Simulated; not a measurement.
# C2F3I (trifluoroiodoethylene) at CCSD(T)/def2-SVP (core potential)

Aim: the vertical ionisation energy of C2F3I (trifluoroiodoethylene) at CCSD(T)/def2-SVP (core potential), from 2 runs. 

The calculation is run with an electronic-structure code.

45 further runs of the same task are left out: 1 that didn't finish, 44 set aside as unsound or not needed. Runs told in other sessions of the task aren't counted.

### Step 1. The system as given

C2F3I: 6 atoms, total charge 0, spin state singlet. As SMILES, `FC(F)=C(F)I`. The shape is that of a PBE0-D4/def2-TZVP optimisation.

Bond lengths: F1–C2 1.309 Å, C2–F3 1.307 Å, C2–C4 1.325 Å, C4–F5 1.329 Å, C4–I6 2.055 Å. Angles: F1–C2–F3 112.1°, F1–C2–C4 123.6°, F3–C2–C4 124.3°, C2–C4–F5 119.5°, C2–C4–I6 124.0°, F5–C4–I6 116.5°.

### Step 2. A single-point energy at CCSD(T)/def2-SVP (core potential)

molecule.yaml

```yaml
crystal:
  periodic: [false, false, false]
  atoms:
    - symbol: F
      position_ang: [0.782200, -1.666200, 0.357400]
    - symbol: C
      position_ang: [-0.077200, -0.685500, 0.243100]
    - symbol: F
      position_ang: [-1.268000, -1.024600, 0.661800]
    - symbol: C
      position_ang: [0.232800, 0.507600, -0.241400]
    - symbol: F
      position_ang: [1.477400, 0.747900, -0.640000]
    - symbol: I
      position_ang: [-1.105100, 2.056700, -0.427000]
basis:
  gaussian: {orbitals: def2-SVP}
correlation: {method: ccsd_t, frozen_orbitals: {C: 1, F: 1, I: 4}}
accuracy: high
scf: {omitted_lower_state_checks: [cluster_reference, increment]}
```

Started as:

```console
$ dft run molecule.yaml --threads 1 --pin off --max-ram 2610MiB --events-out events.jsonl --progress --plain --runs-dir runs
```

The log of the run, cut to the lines that bear on the results:

```text
Warning: RAYON_NUM_THREADS=1 ignored (pool sized by the plan → 1); use --threads N
Functional definition: HF
  name "HF"
[...]
2193 factors; integrals over basis functions are off by at most 8.2e-9 eV
[...]
mean field -18240.52466350 eV, -670.3269175118 hartree, gradient 1.5e-8 eV, S^2 0.000000; 0 other end points of the search recorded, 0 dependent functions left out
9 core orbitals not correlated: weight in the atoms' cores, before any rotation towards them, 1.000 or more for the frozen orbitals, at most 0.000 for the correlated occupied ones
reference -18240.52466350 eV, -670.3269175118 hartree; 23, 23 occupied and 64, 64 virtual orbitals, 2193 factors
second order -25.01921252 eV of doubles, -0.00000000 eV of singles
cycle   1  -24.88617160 eV  change    1.3e-1 eV  update   1.2e-1
[...]
cycle  23  -25.57171180 eV  change   -2.5e-9 eV  update  7.4e-10
perturbative correction -0.66161014 eV, -0.0243137241 hartree
Total energy: -18266.75798544 eV, -671.2909743115 hartree
Checks for a lower state left out: cluster_reference, increment
```

It took 87 s on 1 thread of Arm Neoverse V1, shared host; peak memory 0.73 GiB.

### Step 3. The doublet cation

molecule.yaml

```yaml
crystal:
  periodic: [false, false, false]
  atoms:
    - {symbol: F, position_ang: [0.782200, -1.666200, 0.357400]}
    - {symbol: C, position_ang: [-0.077200, -0.685500, 0.243100]}
    - {symbol: F, position_ang: [-1.268000, -1.024600, 0.661800]}
    - {symbol: C, position_ang: [0.232800, 0.507600, -0.241400]}
    - {symbol: F, position_ang: [1.477400, 0.747900, -0.640000]}
    - {symbol: I, position_ang: [-1.105100, 2.056700, -0.427000]}
basis:
  gaussian:
    orbitals: def2-SVP
total_charge: 1
magnetization:
  spin_polarized: true
  initial_magnetization: 1
correlation:
  method: ccsd_t
  frozen_orbitals: {C: 1, F: 1, I: 4}
accuracy: high
scf:
  omitted_lower_state_checks: [cluster_reference, increment]
```

Started as:

```console
$ dft run molecule.yaml --threads 1 --pin off --max-ram 2610MiB --events-out events.jsonl --progress --plain --runs-dir runs
```

The log of the run, cut to the lines that bear on the results:

```text
Warning: RAYON_NUM_THREADS=1 ignored (pool sized by the plan → 1); use --threads N
Functional definition: HF
  name "HF"
[...]
2194 factors; integrals over basis functions are off by at most 8.2e-9 eV
[...]
mean field -18231.31989389 eV, -669.9886484679 hartree, gradient 7.4e-8 eV, S^2 0.770790; 5 other end points of the search recorded, 0 dependent functions left out
9 core orbitals not correlated: weight in the atoms' cores, before any rotation towards them, 1.000 or more for the frozen orbitals, at most 0.000 for the correlated occupied ones
reference -18231.31989389 eV, -669.9886484679 hartree; 23, 22 occupied and 64, 65 virtual orbitals, 2194 factors
second order -24.86535298 eV of doubles, -0.00000000 eV of singles
cycle   1  -24.53710369 eV  change    3.3e-1 eV  update   1.5e-1
[...]
cycle  25  -25.36714136 eV  change  -8.2e-10 eV  update   3.1e-9
perturbative correction -0.74555907 eV, -0.0273987904 hartree
Total energy: -18257.43259432 eV, -670.9482725088 hartree
Checks for a lower state left out: cluster_reference, increment
```

It took 5.6 min on 1 thread of Arm Neoverse V1, shared host; peak memory 1.6 GiB.

### Step 4. Summary of results

Level: CCSD(T)/def2-SVP (core potential), 9 core orbitals frozen.

| quantity | value |
| --- | --- |
| singlet C2F3I: total energy | -671.29097 Eh |
| singlet C2F3I: correlation energy (9 core orbitals frozen) | -964.1 mEh |
| singlet C2F3I: (T) correction | -24.31 mEh |
| singlet C2F3I: T1 diagnostic | 0.011 |
| doublet cation: total energy | -670.94827 Eh |
| doublet cation: correlation energy (9 core orbitals frozen) | -959.6 mEh |
| doublet cation: (T) correction | -27.40 mEh |
| doublet cation: ⟨S²⟩ of the reference determinant | 0.771 |
| doublet cation: T1 diagnostic | 0.020 |
| vertical ionisation energy (to the doublet cation) | 9.325 eV |

What this shows: The vertical ionisation energy comes to 9.33 eV (215 kcal/mol). The triples (singlet C2F3I) make up 2.5 % of the correlation energy. The triples (doublet cation) make up 2.9 % of the correlation energy.
